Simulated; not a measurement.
# Li-Y mixtures: scan of ordered alloys across composition

Aim: a scan of ordered alloys across composition, for Li-Y mixtures, run from a script.

Program: an electronic-structure code, driven from Python. Level of theory: DFT PBEsol, plane waves, PAW. These are calculated values, not measurements.

## 1. The system

Li Fm-3m: The structure is cubic, space group Fm-3m (No. 225). Conventional cell: a = 4.420 Å, b = 4.420 Å, c = 4.420 Å, α = 90.00°, β = 90.00°, γ = 90.00°. Li (site symmetry m-3m) has 12 Li at 3.13 Å as nearest neighbours.

Li3Y Pm-3m: It takes space group Pm-3m (No. 221, cubic). The conventional cell has a = 4.588 Å, b = 4.588 Å, c = 4.588 Å, α = 90.00°, β = 90.00°, γ = 90.00°. Around Y (site symmetry m-3m) lie 12 Li at 3.24 Å. Around Li (site symmetry 4/mmm) lie 4 Y at 3.24 Å and 8 Li at 3.24 Å.

LiY P4/mmm: Symmetry: P4/mmm, No. 123, tetragonal system. The conventional cell has a = 3.362 Å, b = 3.362 Å, c = 4.755 Å, α = 90.00°, β = 90.00°, γ = 90.00°. Y (site symmetry 4/mmm) is surrounded by 4 Y at 3.36 Å and 8 Li at 3.36 Å. Around Li (site symmetry 4/mmm) lie 8 Y at 3.36 Å and 4 Li at 3.36 Å.

LiY3 Pm-3m: It takes space group Pm-3m (No. 221, cubic). The conventional cell has a = 4.922 Å, b = 4.922 Å, c = 4.922 Å, α = 90.00°, β = 90.00°, γ = 90.00°. Y (site symmetry 4/mmm) has 8 Y at 3.48 Å and 4 Li at 3.48 Å as nearest neighbours. Li (site symmetry m-3m) has 12 Y at 3.48 Å as nearest neighbours.

Y Fm-3m: Symmetry: Fm-3m, No. 225, cubic system. The conventional cell has a = 5.090 Å, b = 5.090 Å, c = 5.090 Å, α = 90.00°, β = 90.00°, γ = 90.00°. Around Y (site symmetry m-3m) lie 12 Y at 3.60 Å.

The script holds or builds the structure itself.

## 2. The script

alloy_li.py reads:

```python
# -*- coding: utf-8 -*-
"""Ordered Li-Y cells across composition, after relaxing atoms and volume at fixed cell shape."""

from collections import Counter
import logging
import sys
import warnings

import dft as az
import numpy as np

logging.basicConfig(stream=sys.stdout, format="%(levelname)s %(message)s")
log = logging.getLogger("calc")
log.setLevel(logging.INFO)


def fcc(a_site, a):
    return (
        az.Lattice.fcc(a)
        .space_group(225)
        .atom(a_site, (0, 0, 0))
        .primitive()
    )

A_FIRST, A_LAST = 4.42, 5.09


def ground_state(name, crystal):
    calc = (
        crystal.calculation()
        .basis(380, density_ratio=6)
        .functional("pbesol")
        .mixing("broyden")
        .kpoints(spacing=0.3)
        .occupations("fermi_dirac", width=0.1)
        .band_table()
    )
    calc = calc.relax(force_tolerance=0.02, max_steps=40, fix_cell=["shape"])
    return calc.run()


def volume_per_atom(outcome):
    return abs(np.linalg.det(outcome.lattice.cell_ang)) / len(outcome.lattice.sites)


def counts(outcome):
    return Counter(site.symbol for site in outcome.lattice.sites)

warnings.simplefilter("ignore")

# swap the mixed sites of the conventional cell one by one
phases = {}
for k in range(4 + 1):
    a = A_FIRST + (A_LAST - A_FIRST) * k / 4
    cell = fcc("Li", a).conventional().resolved()
    sites = [site.position for site in cell.sites if site.symbol == "Li"]
    for position in sites[:k]:
        cell = cell.substitution("Y", at=position, replaces="Li")
    phases[f"Li{4 - k}Y{k}"] = cell.resolved()

done = {}
for name, crystal in phases.items():
    done[name] = ground_state(name, crystal)
    log.info(f"{name}: {done[name].report['energy_sigma0_ev']:.4f} eV, {len(done[name].lattice.sites)} atoms")

# x is the share of the second element on the mixed sites; both end members stand on this same lattice
x = {name: counts(o)["Y"] / (counts(o)["Li"] + counts(o)["Y"]) for name, o in done.items()}
first, last = min(x, key=x.get), max(x, key=x.get)
energy = {name: o.report["energy_sigma0_ev"] / len(o.lattice.sites) for name, o in done.items()}
volume = {name: volume_per_atom(o) for name, o in done.items()}
rows = []
for name in sorted(done, key=x.get):
    line = lambda table: (1 - x[name]) * table[first] + x[name] * table[last]
    rows.append((name, x[name], 1000 * (energy[name] - line(energy)), volume[name], 100 * (volume[name] / line(volume) - 1)))
log.info("      cell        x(Y)  E_mix (meV/atom)  V (A^3/atom)  excess V (%)")
for row in rows:
    log.info(f"{str(row[0]):>10}  {row[1]:10.3f}  {row[2]:+16.1f}  {row[3]:12.3f}  {row[4]:+12.2f}")
# a fit of these few cells to Omega x(1 - x); small periodic cells, not a random solution
shape = np.array([row[1] * (1 - row[1]) for row in rows])
print("Omega =", round(float(shape @ [row[2] for row in rows] / (shape @ shape)), 1), "meV/atom")
```

## 3. The calls as engine input

The package turns the script's settings into the engine's input (first run):

```yaml
crystal:
  lattice:
    - [4.42, 0.0, 0.0]
    - [2.706469426115651e-16, 4.42, 0.0]
    - [2.706469426115651e-16, 2.706469426115651e-16, 4.42]
  atoms:
    - { symbol: Li, position: [0.0, 0.0, 0.0] }
    - { symbol: Li, position: [0.0, 0.5, 0.5] }
    - { symbol: Li, position: [0.5, 0.0, 0.5] }
    - { symbol: Li, position: [0.5, 0.5, 0.0] }
basis:
  ecutwfc: 380.0
  ecutrho_ratio: 6
kpoints:
  mp_grid:
    kspacing: 0.3
hamiltonian:
  xc: pbesol
scf:
  mixing:
    algorithm: broyden
  occupations:
    method: fermi_dirac
    width: 0.1
relax:
  f_tol: 0.02
  max_steps: 40
  cell:
    fix: [shape]
output:
  eigenvalues: true
```

## 4. The run

The run is started by

```
> python alloy_li.py
```

What it wrote:

```text
INFO Li4Y0: -812.0300 eV, 4 atoms
INFO Li3Y1: -4403.0249 eV, 4 atoms
INFO Li2Y2: -7995.2382 eV, 4 atoms
INFO Li1Y3: -11587.4166 eV, 4 atoms
INFO Li0Y4: -15180.2043 eV, 4 atoms
INFO       cell        x(Y)  E_mix (meV/atom)  V (A^3/atom)  excess V (%)
INFO      Li4Y0       0.000              +0.0        20.137         +0.00
INFO      Li3Y1       0.250            +262.2        24.049         +5.38
INFO      Li2Y2       0.500            +219.7        25.529         +0.09
INFO      Li1Y3       0.750            +186.0        28.527         +1.19
INFO      Li0Y4       1.000              +0.0        30.876         +0.00
Omega = 1046.3 meV/atom
```

It took 25 s on 1 thread of Arm Neoverse V2, shared host; peak memory 0.47 GiB.

A comment line of the script is reworded here; the code is as run.

## 5. The runs side by side

One row for each of the 5 runs:

| run | system | space group at the end | energy (eV/atom) | from the elements (meV/atom) | final volume (Å³/atom) | pressure (GPa) | SCF cycles in all | CPU time (s) |
| --- | --- | --- | --- | --- | --- | --- | --- | --- |
| 1 | Li (4 atoms) | Fm-3m | -203.0075 | 0.0 | 20.14 | 0.03 | 15 | 2 |
| 2 | Li3Y (4 atoms) | Pm-3m | -1100.7562 | 262.2 | 24.05 | 0.00 | 15 | 2.5 |
| 3 | LiY (4 atoms) | P4/mmm | -1998.8096 | 219.7 | 25.53 | 0.00 | 20 | 7.6 |
| 4 | LiY3 (4 atoms) | Pm-3m | -2896.8541 | 186.0 | 28.53 | 0.00 | 21 | 5.4 |
| 5 | Y (4 atoms) | Fm-3m | -3795.0511 | 0.0 | 30.88 | 0.03 | 17 | 6.1 |

Energies are extrapolated to zero smearing width, as in the script. Totals carry meaning only in balanced differences at one level of theory.

## 6. Path of the relaxation of run 2

The steps of the relaxation:

| step | energy from step 1 (eV/cell) | largest force component (eV/Å) | pressure (GPa) | volume (Å³) |
| --- | --- | --- | --- | --- |
| 1 | 0.0000 | 0.0000 | -0.08 | 96.54 |
| 2 | -0.0001 | 0.0000 | 0.00 | 96.19 |
| 3 | -0.0001 | 0.0000 | 0.00 | 96.19 |

Step 1 is the start. Step 3 repeats the geometry before it on a plane-wave basis chosen anew for that cell, so its energy need not be comparable with the rows above. The cutoff lies under the recommended one, as the log warns, so the cell and pressures carry a basis error.

|  | before | after | change |
| --- | --- | --- | --- |
| a (Å) | 4.588 | 4.582 | -0.1 % |
| b (Å) | 4.588 | 4.582 | -0.1 % |
| c (Å) | 4.588 | 4.582 | -0.1 % |
| volume (Å³/atom) | 24.14 | 24.05 | -0.4 % |
| shortest distance (Å) | 3.244 | 3.240 | -0.1 % |
| space group (0.01 Å) | Pm-3m | Pm-3m | same |

Forces and stress were held to the start's 48 operations: a distortion of lower symmetry was not tested.

## 7. How the relaxation of run 5 went

The steps of the relaxation:

```csv
step,energy from step 1 (eV/cell),largest force component (eV/Å),pressure (GPa),volume (Å³)
1,0.0000,0.0000,-2.37,131.87
2,-0.0640,0.0000,0.03,123.50
3,-0.0639,0.0000,0.03,123.50
```

Step 1 is the start. Step 3 repeats the geometry before it on a plane-wave basis chosen anew for that cell, so its energy need not be comparable with the rows above. The cutoff lies under the recommended one, as the log warns, so the cell and pressures carry a basis error.

|  | before | after | change |
| --- | --- | --- | --- |
| a (Å) | 5.090 | 4.980 | -2.2 % |
| b (Å) | 5.090 | 4.980 | -2.2 % |
| c (Å) | 5.090 | 4.980 | -2.2 % |
| volume (Å³/atom) | 32.97 | 30.88 | -6.3 % |
| shortest distance (Å) | 3.599 | 3.521 | -2.2 % |
| space group (0.01 Å) | Fm-3m | Fm-3m | same |

Forces and stress were held to the start's 192 operations: a distortion of lower symmetry was not tested.

## 8. Outcome

| quantity | value |
| --- | --- |
| runs compared | 5 |
| energy of Li3Y (run 2) from the elements | 262 meV/atom |
| energy of LiY (run 3) from the elements | 220 meV/atom |
| energy of LiY3 (run 4) from the elements | 186 meV/atom |

In words: Mixing energies: +262 meV an atom at x(Y) = 0.25 (volume +5.4 % off the straight line), +220 meV an atom at x(Y) = 0.50 (volume +0.1 % off the straight line) and +186 meV an atom at x(Y) = 0.75 (volume +1.2 % off the straight line). All are positive, so the end members on this lattice are favoured over these cells. In run 2, over 1 move the cell shrank by 0.4 % in volume, and the space group stayed Pm-3m. In run 5, the volume shrank by 6.3 % over 1 move, and the space group stayed Fm-3m. Notes:
- The cutoff lies under the one recommended for these potentials.
- For the metals among these cells the mesh is coarse, so their volumes and pressures are rough.
- Atoms and volume are relaxed with the cell's shape held, which in cells of lower than cubic symmetry can hide stresses and shift volumes.
- These are small ordered cells, with both end members on the same lattice, which need not be their own; they aren't random solutions. Differences under about 40 meV an atom lie within the error of mesh and functional.
- The cells are prototypes set up for this calculation and needn't exist.
